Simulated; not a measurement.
# BeZnTeO: from a guess to a relaxed structure, part 2 of 3

Where does this trial cell of BeZnTeO go when cell and atoms are let free?

DFT PBE, scalar-relativistic, plane waves, PAW. The steps go on from the part before.

## 3. A loose first relaxation

Input file input.yaml:

```yaml
crystal:
  lattice:
    - [4.05047471, 0.0, 0.0]
    - [-2.02523735, 3.507814, 0.0]
    - [0.0, 0.0, 4.87699282]
  atoms:
    - { symbol: Be, position: [0.33333333, 0.66666667, 0.0] }
    - { symbol: Zn, position: [0.66666667, 0.33333333, 0.4463] }
    - { symbol: Te, position: [0.0, 0.0, 0.55059999] }
    - { symbol: O, position: [0.0, 0.0, 0.88300002] }
basis:
  ecutwfc: 420
kpoints:
  mp_grid: { grid: [6, 6, 4] }
hamiltonian:
  xc: pbe
scf:
  occupations: { method: gaussian, width: 0.1 }
  lower_state_search: "off"
output:
  forces: true
  stress: true
  eigenvalues: true
relax:
  adjacent_minimum: "off"
  f_tol: 0.04
  max_steps: 70
  cell: { stress_tol: 0.4 }
```

Run with:

```sh
dft run input.yaml --threads 1 --pin off --max-ram 2560MiB --backend cpu --events-out ev --progress --plain --runs-dir out
```

The log of the run:

```text
Warning: RAYON_NUM_THREADS=1 ignored (pool sized by the plan → 1); use --threads N
Engine: dft, x86_64-unknown-linux-gnu
Pseudopotentials: kind: paw
Pseudopotential: Be, paw, valence charge 2, recommended cutoff 420 eV (normal), Be.paw
Pseudopotential: Zn, paw, valence charge 12, recommended cutoff 420 eV (normal), Zn.paw
Pseudopotential: Te, paw, valence charge 16, recommended cutoff 420 eV (normal), Te.paw
Pseudopotential: O, paw, valence charge 6, recommended cutoff 420 eV (normal), O.paw
Functional definition: PBE
  parameter kappa = 0.804
  parameter beta = 0.06672455060314922
  exchange = pbe_x(kappa = kappa, mu = beta*pi^2/3)
  correlation = pbe_c(beta = beta)
Crystal: 4 atoms, lattice volume = 69.294 Å³
Basis set: ecut = 420 eV, 1373 PW (Γ), exchange–correlation on 60×60×72 points (8 copies of the dense FFT grid, shifted against one another)
Bands: 22, of which v1, the nominal top of the filled ones, is band 18 counted from 1 (17 counted from 0)
Symmetry: 6 space group operations
Space group: P3m1 (ITA 156), of the structure as read, at distance tolerance 4.1e-5 Å
k-points: 24 of 144 (time reversal used)
Non-local potential: Be, projectors of the file, l = 0: 2, l = 1: 2, l = 2: 1
Non-local potential: Zn, projectors of the file, l = 0: 2, l = 1: 2, l = 2: 3, l = 3: 1
Non-local potential: Te, projectors of the file, l = 0: 2, l = 1: 2, l = 2: 2, l = 3: 2
Non-local potential: O, projectors of the file, l = 0: 2, l = 1: 2, l = 2: 1
PAW form: soft (Blöchl's): semilocal exchange-correlation on the pseudo side does not see the compensation charge
PAW one-centre angular grid: Be, 110 points (default); XC on 64 Gauss nodes
PAW one-centre angular grid: Zn, 590 points (default); XC on 64 Gauss nodes
PAW one-centre angular grid: Te, 590 points (default); XC on 64 Gauss nodes
PAW one-centre angular grid: O, 110 points (default); XC on 64 Gauss nodes
Initial density: superposition of atomic densities (neutral atoms: chi_scale 0, normalization atom), corrected by the library's trained network
Initial wavefunctions: pseudopotential atomic-orbital guess
Functional: x = pbe(κ = 0.804, μ = 0.2195149727645171), c = pbe(β = 0.06672455060314922)
SCF iter   1: F=—  HF=-10952.180972 eV  |F-HF|=—  |Δ(HF+E_count)|=         —  Δρ=8.36e-3  dr2=1.04e-1  ethr=1.77e-3  ⟨swp⟩=6.1  Hψ=2764  notcnv=0
preconditioner: auto → Kerker (q_TF=auto, 2.446 Å⁻¹)  [metal: Δε(μ)=0.063 eV  Ē_g=10.325 eV  σ=0.100 eV  W_gap=0.34  n_scr=20 (ndim 8)  ℏωp=22.7 eV  f_vac=0.007  D(μ)=1.91/eV (n_scr^D=20)]
SCF iter   2: F=—  HF=-10952.167553 eV  |F-HF|=—  |Δ(HF+E_count)|=   1.34e-2  Δρ=4.71e-3  dr2=3.50e-2  ethr=2.90e-4  ⟨swp⟩=1.2  Hψ=729  notcnv=0
SCF iter   3: F=—  HF=-10952.162398 eV  |F-HF|=—  |Δ(HF+E_count)|=   5.15e-3  Δρ=3.15e-3  dr2=1.20e-2  ethr=9.72e-5  ⟨swp⟩=2.5  Hψ=838  notcnv=0
SCF iter   4: F=—  HF=-10952.159778 eV  |F-HF|=—  |Δ(HF+E_count)|=   2.62e-3  Δρ=1.13e-3  dr2=1.13e-3  ethr=3.32e-5  ⟨swp⟩=2.0  Hψ=784  notcnv=0
SCF iter   5: F=—  HF=-10952.159662 eV  |F-HF|=—  |Δ(HF+E_count)|=   1.17e-4  Δρ=6.01e-4  dr2=5.39e-4  ethr=3.14e-6  ⟨swp⟩=2.0  Hψ=712  notcnv=0
SCF iter   6: F=—  HF=-10952.159618 eV  |F-HF|=—  |Δ(HF+E_count)|=   4.33e-5  Δρ=2.66e-4  dr2=1.17e-4  ethr=1.50e-6  ⟨swp⟩=2.1  Hψ=647  notcnv=0
SCF iter   7: F=—  HF=-10952.159606 eV  |F-HF|=—  |Δ(HF+E_count)|=   1.20e-5  Δρ=1.05e-4  dr2=1.30e-5  ethr=3.24e-7  ⟨swp⟩=2.0  Hψ=620  notcnv=0
SCF iter   8: F=—  HF=-10952.159643 eV  |F-HF|=—  |Δ(HF+E_count)|=   3.67e-5  Δρ=2.54e-5  dr2=8.91e-7  ethr=3.62e-8  ⟨swp⟩=2.2  Hψ=759  notcnv=0
SCF iter   9: F=-10952.159643 eV  HF=-10952.159643 eV  |F-HF|=1.61e-8  |Δ(HF+E_count)|=   1.59e-7  Δρ=1.10e-5  dr2=9.58e-8  ethr=2.78e-10  ⟨swp⟩=4.3  Hψ=2784  notcnv=0
SCF 1 converged in 9 iterations: F = -10952.159643 eV  dr2 = 9.58e-8
relax step   1: F+E_penalty+E_count = -10952.15964329 eV  Δ(F+E_penalty+E_count) = +0.000e0 eV  max|allowed force component| = 1.749e1 eV/Å  Δτ_max = 0.0000 Å  P = +30.876 GPa  Ω = 69.294 Å³  (9 SCF iters, dr2 threshold 1.00e-7 eV, accepted)
[... from here on, the SCF cycles and remarks between the steps are left out ...]
relax step   2: F+E_penalty+E_count = -10954.70160478 eV  Δ(F+E_penalty+E_count) = -2.542e0 eV  max|allowed force component| = 4.513e0 eV/Å  Δτ_max = 0.1960 Å  P = +6.741 GPa  Ω = 74.713 Å³  energy of the carried Pulay correction = -6.918e-3 eV  (9 SCF iters, dr2 threshold 4.00e-7 eV, accepted)
relax step   3: F+E_penalty+E_count = -10955.32294451 eV  Δ(F+E_penalty+E_count) = -6.213e-1 eV  max|allowed force component| = 2.513e0 eV/Å  Δτ_max = 0.1948 Å  P = +1.631 GPa  Ω = 74.948 Å³  energy of the carried Pulay correction = -7.205e-3 eV  (8 SCF iters, dr2 threshold 4.00e-7 eV, accepted)
relax step   4: F+E_penalty+E_count = -10955.78968337 eV  Δ(F+E_penalty+E_count) = -4.667e-1 eV  max|allowed force component| = 1.348e0 eV/Å  Δτ_max = 0.1919 Å  P = -0.931 GPa  Ω = 73.376 Å³  energy of the carried Pulay correction = -5.260e-3 eV  (7 SCF iters, dr2 threshold 4.00e-7 eV, accepted)
relax step   5: F+E_penalty+E_count = -10956.13296161 eV  Δ(F+E_penalty+E_count) = -3.433e-1 eV  max|allowed force component| = 4.637e-1 eV/Å  Δτ_max = 0.1916 Å  P = -1.317 GPa  Ω = 69.271 Å³  energy of the carried Pulay correction = +3.002e-5 eV  (9 SCF iters, dr2 threshold 4.00e-7 eV, accepted)
relax step   6: F+E_penalty+E_count = -10956.37936139 eV  Δ(F+E_penalty+E_count) = -2.464e-1 eV  max|allowed force component| = 4.366e-1 eV/Å  Δτ_max = 0.0292 Å  P = -0.979 GPa  Ω = 66.500 Å³  energy of the carried Pulay correction = +3.782e-3 eV  (8 SCF iters, dr2 threshold 4.00e-7 eV, accepted)
relax step   7: F+E_penalty+E_count = -10956.76009595 eV  Δ(F+E_penalty+E_count) = -3.807e-1 eV  max|allowed force component| = 5.430e-1 eV/Å  Δτ_max = 0.0924 Å  P = -0.043 GPa  Ω = 63.320 Å³  energy of the carried Pulay correction = +8.281e-3 eV  (9 SCF iters, dr2 threshold 4.00e-7 eV, accepted)
relax step   8: F+E_penalty+E_count = -10957.10883859 eV  Δ(F+E_penalty+E_count) = -3.487e-1 eV  max|allowed force component| = 7.239e-1 eV/Å  Δτ_max = 0.0675 Å  P = +1.160 GPa  Ω = 60.250 Å³  energy of the carried Pulay correction = +1.283e-2 eV  (9 SCF iters, dr2 threshold 4.00e-7 eV, accepted)
relax step   9: F+E_penalty+E_count = -10957.47938372 eV  Δ(F+E_penalty+E_count) = -3.705e-1 eV  max|allowed force component| = 6.091e-1 eV/Å  Δτ_max = 0.0514 Å  P = +1.938 GPa  Ω = 57.304 Å³  energy of the carried Pulay correction = +1.741e-2 eV  (9 SCF iters, dr2 threshold 4.00e-7 eV, accepted)
relax step  10: F+E_penalty+E_count = -10957.75336508 eV  Δ(F+E_penalty+E_count) = -2.740e-1 eV  max|allowed force component| = 3.555e-1 eV/Å  Δτ_max = 0.0361 Å  P = +2.220 GPa  Ω = 54.795 Å³  energy of the carried Pulay correction = +2.148e-2 eV  (8 SCF iters, dr2 threshold 4.00e-7 eV, accepted)
relax step  11: F+E_penalty+E_count = -10957.80212184 eV  Δ(F+E_penalty+E_count) = -4.876e-2 eV  max|allowed force component| = 6.213e-1 eV/Å  Δτ_max = 0.0370 Å  P = +1.829 GPa  Ω = 53.785 Å³  energy of the carried Pulay correction = +2.317e-2 eV  (8 SCF iters, dr2 threshold 4.00e-7 eV, accepted)
relax step  12: F+E_penalty+E_count = -10957.31130295 eV  Δ(F+E_penalty+E_count) = +4.908e-1 eV  max|allowed force component| = 1.408e0 eV/Å  Δτ_max = 0.1932 Å  P = -11.003 GPa  Ω = 58.923 Å³  energy of the carried Pulay correction = +1.487e-2 eV  (9 SCF iters, dr2 threshold 4.00e-7 eV, rejected (line search))
relax step  13: F+E_penalty+E_count = -10957.76334436 eV  Δ(F+E_penalty+E_count) = +3.878e-2 eV  max|allowed force component| = 9.471e-1 eV/Å  Δτ_max = 0.0934 Å  P = +2.904 GPa  Ω = 53.272 Å³  energy of the carried Pulay correction = +2.404e-2 eV  (12 SCF iters, rejected (line search))
relax step  14: F+E_penalty+E_count = -10957.82582555 eV  Δ(F+E_penalty+E_count) = -2.370e-2 eV  max|allowed force component| = 1.211e-1 eV/Å  Δτ_max = 0.0366 Å  P = -1.498 GPa  Ω = 54.913 Å³  energy of the carried Pulay correction = +2.129e-2 eV  (12 SCF iters, accepted)
relax step  15: F+E_penalty+E_count = -10957.82737141 eV  Δ(F+E_penalty+E_count) = -1.546e-3 eV  max|allowed force component| = 3.216e-2 eV/Å  Δτ_max = 0.0082 Å  P = +1.569 GPa  Ω = 54.073 Å³  energy of the carried Pulay correction = +2.269e-2 eV  (8 SCF iters, dr2 threshold 4.00e-7 eV, accepted)
relax step  16: F+E_penalty+E_count = -10957.82981490 eV  Δ(F+E_penalty+E_count) = -2.443e-3 eV  max|allowed force component| = 1.660e-2 eV/Å  Δτ_max = 0.0030 Å  P = +0.030 GPa  Ω = 54.474 Å³  energy of the carried Pulay correction = +2.202e-2 eV  (7 SCF iters, dr2 threshold 4.00e-7 eV, accepted)
relax step  17: F+E_penalty+E_count = -10958.47581784 eV  Δ(F+E_penalty+E_count) = -6.460e-1 eV  max|allowed force component| = 1.073e-1 eV/Å  Δτ_max = 0.0000 Å  P = +9.839 GPa  Ω = 54.474 Å³  stress off target by 2.81e1 GPa  SCF on the basis re-selected at this cell (its energy is not comparable with the rows above)  (10 SCF iters)
relax step  18: F+E_penalty+E_count = -10958.78901371 eV  Δ(F+E_penalty+E_count) = -3.132e-1 eV  max|allowed force component| = 1.450e-1 eV/Å  Δτ_max = 0.0121 Å  P = +7.353 GPa  Ω = 55.741 Å³  energy of the carried Pulay correction = -2.501e-3 eV  (8 SCF iters, dr2 threshold 4.00e-7 eV, accepted)
relax step  19: F+E_penalty+E_count = -10959.07015505 eV  Δ(F+E_penalty+E_count) = -2.811e-1 eV  max|allowed force component| = 1.053e-1 eV/Å  Δτ_max = 0.0163 Å  P = +6.200 GPa  Ω = 56.572 Å³  energy of the carried Pulay correction = -4.217e-3 eV  (8 SCF iters, dr2 threshold 4.00e-7 eV, accepted)
relax step  20: F+E_penalty+E_count = -10959.31683308 eV  Δ(F+E_penalty+E_count) = -2.467e-1 eV  max|allowed force component| = 7.230e-2 eV/Å  Δτ_max = 0.0174 Å  P = +6.314 GPa  Ω = 56.999 Å³  energy of the carried Pulay correction = -5.246e-3 eV  (8 SCF iters, dr2 threshold 4.00e-7 eV, accepted)
relax step  21: F+E_penalty+E_count = -10959.52801596 eV  Δ(F+E_penalty+E_count) = -2.112e-1 eV  max|allowed force component| = 7.168e-2 eV/Å  Δτ_max = 0.0144 Å  P = +5.143 GPa  Ω = 58.066 Å³  energy of the carried Pulay correction = -7.327e-3 eV  (9 SCF iters, dr2 threshold 4.00e-7 eV, accepted)
relax step  22: F+E_penalty+E_count = -10959.69848530 eV  Δ(F+E_penalty+E_count) = -1.705e-1 eV  max|allowed force component| = 4.228e-2 eV/Å  Δτ_max = 0.0161 Å  P = +5.080 GPa  Ω = 58.689 Å³  energy of the carried Pulay correction = -8.658e-3 eV  (9 SCF iters, dr2 threshold 4.00e-7 eV, accepted)
relax step  23: F+E_penalty+E_count = -10959.80161590 eV  Δ(F+E_penalty+E_count) = -1.031e-1 eV  max|allowed force component| = 1.687e-1 eV/Å  Δτ_max = 0.0223 Å  P = +1.083 GPa  Ω = 61.128 Å³  energy of the carried Pulay correction = -1.287e-2 eV  (9 SCF iters, dr2 threshold 4.00e-7 eV, accepted)
relax step  24: F+E_penalty+E_count = -10959.85829112 eV  Δ(F+E_penalty+E_count) = -5.668e-2 eV  max|allowed force component| = 1.223e-1 eV/Å  Δτ_max = 0.0170 Å  P = -0.357 GPa  Ω = 62.245 Å³  energy of the carried Pulay correction = -1.492e-2 eV  (6 SCF iters, dr2 threshold 4.00e-7 eV, accepted)
relax step  25: F+E_penalty+E_count = -10959.86255132 eV  Δ(F+E_penalty+E_count) = -4.260e-3 eV  max|allowed force component| = 5.803e-2 eV/Å  Δτ_max = 0.0079 Å  P = -0.301 GPa  Ω = 62.336 Å³  energy of the carried Pulay correction = -1.513e-2 eV  (6 SCF iters, dr2 threshold 4.00e-7 eV, accepted)
relax step  26: F+E_penalty+E_count = -10959.86356402 eV  Δ(F+E_penalty+E_count) = -1.013e-3 eV  max|allowed force component| = 1.529e-2 eV/Å  Δτ_max = 0.0064 Å  P = +0.004 GPa  Ω = 62.213 Å³  energy of the carried Pulay correction = -1.495e-2 eV  (6 SCF iters, dr2 threshold 4.00e-7 eV, accepted)
relax step  27: F+E_penalty+E_count = -10960.08738439 eV  Δ(F+E_penalty+E_count) = -2.238e-1 eV  max|allowed force component| = 1.011e-2 eV/Å  Δτ_max = 0.0000 Å  P = +3.686 GPa  Ω = 62.213 Å³  stress off target by 9.49e0 GPa  SCF on the basis re-selected at this cell (its energy is not comparable with the rows above)  (8 SCF iters)
relax step  28: F+E_penalty+E_count = -10960.17326604 eV  Δ(F+E_penalty+E_count) = -8.588e-2 eV  max|allowed force component| = 4.612e-2 eV/Å  Δτ_max = 0.0145 Å  P = +2.415 GPa  Ω = 64.016 Å³  energy of the carried Pulay correction = -3.007e-3 eV  (6 SCF iters, dr2 threshold 4.00e-7 eV, accepted)
relax step  29: F+E_penalty+E_count = -10960.23417778 eV  Δ(F+E_penalty+E_count) = -6.091e-2 eV  max|allowed force component| = 2.545e-2 eV/Å  Δτ_max = 0.0164 Å  P = +1.590 GPa  Ω = 65.758 Å³  energy of the carried Pulay correction = -6.562e-3 eV  (6 SCF iters, dr2 threshold 4.00e-7 eV, accepted)
relax step  30: F+E_penalty+E_count = -10960.27156299 eV  Δ(F+E_penalty+E_count) = -3.739e-2 eV  max|allowed force component| = 3.145e-2 eV/Å  Δτ_max = 0.0125 Å  P = +1.083 GPa  Ω = 67.369 Å³  energy of the carried Pulay correction = -1.051e-2 eV  (9 SCF iters, dr2 threshold 4.00e-7 eV, accepted)
relax step  31: F+E_penalty+E_count = -10960.29001421 eV  Δ(F+E_penalty+E_count) = -1.845e-2 eV  max|allowed force component| = 1.034e-2 eV/Å  Δτ_max = 0.0152 Å  P = +0.443 GPa  Ω = 69.152 Å³  energy of the carried Pulay correction = -1.570e-2 eV  (9 SCF iters, dr2 threshold 4.00e-7 eV, accepted)
relax step  32: F+E_penalty+E_count = -10960.29119108 eV  Δ(F+E_penalty+E_count) = -1.177e-3 eV  max|allowed force component| = 2.414e-2 eV/Å  Δτ_max = 0.0160 Å  P = -0.077 GPa  Ω = 70.725 Å³  energy of the carried Pulay correction = -2.084e-2 eV  (9 SCF iters, dr2 threshold 4.00e-7 eV, accepted)
relax step  33: F+E_penalty+E_count = -10960.33839161 eV  Δ(F+E_penalty+E_count) = -4.720e-2 eV  max|allowed force component| = 2.506e-2 eV/Å  Δτ_max = 0.0000 Å  P = +0.459 GPa  Ω = 70.725 Å³  stress off target by 1.53e0 GPa  SCF on the basis re-selected at this cell (its energy is not comparable with the rows above)  (10 SCF iters)
relax step  34: F+E_penalty+E_count = -10960.34737269 eV  Δ(F+E_penalty+E_count) = -8.981e-3 eV  max|allowed force component| = 3.080e-2 eV/Å  Δτ_max = 0.0079 Å  P = +0.324 GPa  Ω = 72.156 Å³  energy of the carried Pulay correction = -2.015e-3 eV  (9 SCF iters, dr2 threshold 4.00e-7 eV, accepted)
relax step  35: F+E_penalty+E_count = -10960.34707709 eV  Δ(F+E_penalty+E_count) = +2.956e-4 eV  max|allowed force component| = 1.098e-1 eV/Å  Δτ_max = 0.0642 Å  P = +0.388 GPa  Ω = 73.959 Å³  energy of the carried Pulay correction = -5.002e-3 eV  (11 SCF iters, dr2 threshold 4.00e-7 eV, accepted)
relax step  36: F+E_penalty+E_count = -10960.34586537 eV  Δ(F+E_penalty+E_count) = +1.212e-3 eV  max|allowed force component| = 5.937e-2 eV/Å  Δτ_max = 0.0586 Å  P = +0.048 GPa  Ω = 75.635 Å³  energy of the carried Pulay correction = -8.295e-3 eV  (11 SCF iters, dr2 threshold 4.00e-7 eV, accepted)
relax step  37: F+E_penalty+E_count = -10960.33502794 eV  Δ(F+E_penalty+E_count) = +1.084e-2 eV  max|allowed force component| = 1.049e-1 eV/Å  Δτ_max = 0.1096 Å  P = -0.194 GPa  Ω = 75.850 Å³  energy of the carried Pulay correction = -8.759e-3 eV  (12 SCF iters, dr2 threshold 2.20e-7 eV, rejected (line search))
relax step  38: F+E_penalty+E_count = -10960.34941670 eV  Δ(F+E_penalty+E_count) = -3.551e-3 eV  max|allowed force component| = 3.470e-2 eV/Å  Δτ_max = 0.0484 Å  P = +0.004 GPa  Ω = 75.413 Å³  energy of the carried Pulay correction = -7.831e-3 eV  (14 SCF iters, accepted)
relax step  39: F+E_penalty+E_count = -10960.36065808 eV  Δ(F+E_penalty+E_count) = -1.124e-2 eV  max|allowed force component| = 3.443e-2 eV/Å  Δτ_max = 0.0000 Å  P = +0.077 GPa  Ω = 75.413 Å³  stress off target by 1.17e-1 GPa  SCF on the basis re-selected at this cell (its energy is not comparable with the rows above)  (9 SCF iters)
basis re-selected at this cell: Δ(F+E_penalty+E_count) = -1.124e-2 eV, ΔP = +0.073 GPa vs the last step (what re-selecting the basis moved, of the pressure what is left beyond the Pulay correction that the steps carried, after the strain that the cell walked since its last selection, with what the two solves' SCF thresholds leave and, on support functions, any second-order correction that the steps lacked; it is no measure of the basis error at this ecutwfc). This SCF's stress stands 1.17e-1 GPa from its target on what of the cell is left free (relax.cell.stress_tol is 4.00e-1 GPa) and its largest allowed force component is 3.44e-2 eV/Å (relax.f_tol is 4.00e-2 eV/Å): within both
SCF converged after 9 iterations
Free energy (F): -10960.360658 eV
Harris-Foulkes:  -10960.360658 eV  (|F-HF|=3.11e-10)
Internal energy: -10960.343148 eV  (E = F + TS)
E sigma→0 (E₀):  -10960.351903 eV
Entropy (-TS):   -0.017511 eV (-4.378 meV/atom)
Fermi energy:    7.049011 eV
--- Per-component energies (eV) ---
  E_band       = -291.554212
  E_kinetic    = 505.785653
  E_local      = -4570.313945  (includes V_loc(G=0)·N_el)
  E_nonlocal   = 354.522454
  E_hartree    = 2249.787981
  E_xc         = -354.232044
  E_vxc        = -269.728934  (∫ρ·V_xc dr)
  E_paw        = -6706.272067  (= ΣΔE_a)
  E_vpaw       = -811.397656  (= ΣTr[D̂ρ^β])
  E_aug_tail   = 0.001922  (compensation charges beyond the density's cutoff)
  E_ewald      = -2439.623102
  E_smearing   = -0.017511  (= −TS)
  E_closure    = 0.000000  (closes the sum)
  Σ components = -10960.360658   (vs F -10960.360658, Δ=0.00e0)
--- Forces (eV/Å), atoms counted from 1 ---
  atom   1  Be     0.00000000     0.00000000    -0.03379871
  atom   2  Zn    -0.00000000    -0.00000000     0.02122310
  atom   3  Te     0.00000000     0.00000000    -0.02187092
  atom   4  O      0.00000000     0.00000000     0.03442197
  max |Σ_I F_I| component: 2.46e-5 eV/Å
--- Stress (GPa, compression-positive) ---
        0.056986      -0.000000       0.000000
       -0.000000       0.056986      -0.000000
        0.000000      -0.000000       0.117151
  P = ⅓ Tr σ = 0.0770 GPa (0.770 kbar)
--- Band table (eV; the first three rows and the last of 24) ---
  k-point 0: bands = ["-30.2922", "-30.2922", "-30.1031", "-30.0355", "-30.0355", "-11.9904", "-8.0906", "-0.3927", "0.2706", "0.2706", "0.3390", "0.5187", "0.5187", "2.3558", "3.0727", "3.7305", "3.7305", "8.4798", "10.1192", "13.7756", "13.7756", "14.3526"]
  k-point 1: bands = ["-30.2922", "-30.2922", "-30.1031", "-30.0355", "-30.0355", "-11.9904", "-8.0907", "-0.3869", "0.2706", "0.2706", "0.3641", "0.5187", "0.5187", "2.1005", "3.3842", "3.7304", "3.7304", "8.0314", "10.7781", "13.5093", "13.7756", "13.7756"]
  k-point 2: bands = ["-30.2922", "-30.2922", "-30.1031", "-30.0355", "-30.0355", "-11.9904", "-8.0908", "-0.3812", "0.2706", "0.2706", "0.3921", "0.5187", "0.5187", "1.9232", "3.6234", "3.7305", "3.7305", "7.6941", "11.5619", "12.6840", "13.7756", "13.7756"]
  k-point 23: bands = ["-30.2076", "-30.2075", "-30.0869", "-30.0868", "-29.9905", "-11.2440", "-1.8953", "0.2307", "0.2732", "0.3250", "0.3307", "0.3767", "0.7339", "1.6953", "1.8940", "1.9493", "4.3654", "6.7741", "8.4395", "9.0262", "10.0772", "11.9769"]
--- Relaxed structure (35 steps of the walk, 32 accepted, 4 SCFs on fresh bases) ---
  F+E_penalty+E_count = -10960.36065808 eV   max|allowed force component| = 3.443e-2 eV/Å   (the final SCF, on the basis selected at the relaxed cell)
  cell:  # Å, volume = 75.4134 Å³
    - [2.9050369508324967, -2.070404051044879e-9, 3.545324247514858e-16]
    - [-1.4525184736232255, 2.515835799388629, -2.709090259234612e-16]
    - [4.26876406461812e-16, -1.3019371341478172e-16, 10.318447624285604]
  atoms:
    - { symbol: Be, position: [0.33333333333333326, 0.6666666666666665, -0.01023849273754214] }
    - { symbol: Zn, position: [0.6666666666666665, 0.33333333333333326, 0.3098827216061826] }
    - { symbol: Te, position: [3.608500713900517e-18, -1.8042503547230514e-18, 0.5910912819277235] }
    - { symbol: O, position: [9.461160184293855e-18, -4.730580086307385e-18, 0.9891644992036358] }
```

Wall time 4.7 min (1 thread of Intel Xeon at 2.70GHz, shared host); peak memory 0.42 GiB.

Relaxation path:

| step | E - E(step 1) (eV/cell) | largest force component (eV/Å) | pressure (GPa) | volume (Å³) |
| --- | --- | --- | --- | --- |
| 1 | 0.0000 | 17.4876 | 30.88 | 69.29 |
| 2 | -2.5420 | 4.5126 | 6.74 | 74.71 |
| 3 | -3.1633 | 2.5127 | 1.63 | 74.95 |
| 4 | -3.6300 | 1.3480 | -0.93 | 73.38 |
| 5 | -3.9733 | 0.4637 | -1.32 | 69.27 |
| 6 | -4.2197 | 0.4366 | -0.98 | 66.50 |
| 7 | -4.6005 | 0.5430 | -0.04 | 63.32 |
| 8 | -4.9492 | 0.7239 | 1.16 | 60.25 |
| 9 | -5.3197 | 0.6091 | 1.94 | 57.30 |
| 10 | -5.5937 | 0.3555 | 2.22 | 54.80 |
| 11 | -5.6425 | 0.6213 | 1.83 | 53.79 |
| 12 | -5.1517 | 1.4081 | -11.00 | 58.92 |
| 13 | -5.6037 | 0.9471 | 2.90 | 53.27 |
| 14 | -5.6662 | 0.1211 | -1.50 | 54.91 |
| 15 | -5.6677 | 0.0322 | 1.57 | 54.07 |
| 16 | -5.6702 | 0.0166 | 0.03 | 54.47 |
| 17 | -6.3162 | 0.1073 | 9.84 | 54.47 |
| 18 | -6.6294 | 0.1450 | 7.35 | 55.74 |
| 19 | -6.9105 | 0.1053 | 6.20 | 56.57 |
| 20 | -7.1572 | 0.0723 | 6.31 | 57.00 |
| 21 | -7.3684 | 0.0717 | 5.14 | 58.07 |
| 22 | -7.5388 | 0.0423 | 5.08 | 58.69 |
| 23 | -7.6420 | 0.1687 | 1.08 | 61.13 |
| 24 | -7.6986 | 0.1223 | -0.36 | 62.24 |
| 25 | -7.7029 | 0.0580 | -0.30 | 62.34 |
| 26 | -7.7039 | 0.0153 | 0.00 | 62.21 |
| 27 | -7.9277 | 0.0101 | 3.69 | 62.21 |
| 28 | -8.0136 | 0.0461 | 2.42 | 64.02 |
| 29 | -8.0745 | 0.0254 | 1.59 | 65.76 |
| 30 | -8.1119 | 0.0315 | 1.08 | 67.37 |
| 31 | -8.1304 | 0.0103 | 0.44 | 69.15 |
| 32 | -8.1315 | 0.0241 | -0.08 | 70.72 |
| 33 | -8.1787 | 0.0251 | 0.46 | 70.72 |
| 34 | -8.1877 | 0.0308 | 0.32 | 72.16 |
| 35 | -8.1874 | 0.1098 | 0.39 | 73.96 |
| 36 | -8.1862 | 0.0594 | 0.05 | 75.63 |
| 37 | -8.1754 | 0.1049 | -0.19 | 75.85 |
| 38 | -8.1898 | 0.0347 | 0.00 | 75.41 |
| 39 | -8.2010 | 0.0344 | 0.08 | 75.41 |

Step 1 is the start. Steps 17, 27, 33, 39 each repeat the geometry before them on a plane-wave basis chosen anew, so the energy can jump there without any move. Steps 12, 13, 37 were tried and not accepted. The walk judges its steps with a correction for the finite basis (Pulay term) that this column leaves out, so accepted steps can climb here and lower ones be refused.

|  | before | after | change |
| --- | --- | --- | --- |
| a (Å) | 4.050 | 2.905 | -28.3 % |
| b (Å) | 4.050 | 2.905 | -28.3 % |
| c (Å) | 4.877 | 10.318 | +111.6 % |
| volume (Å³/atom) | 17.32 | 18.85 | +8.8 % |
| shortest distance (Å) | 1.621 | 1.677 | +3.5 % |
| space group (0.01 Å) | P3m1 | P3m1 | same |

The end holds layers, chains or molecules that no bond joins, and this functional has no dispersion term, so the space between them comes out too large.

The run keeps the 6 symmetry operations of the start, so it could not have lowered the symmetry.

[end of part 2 of 3]
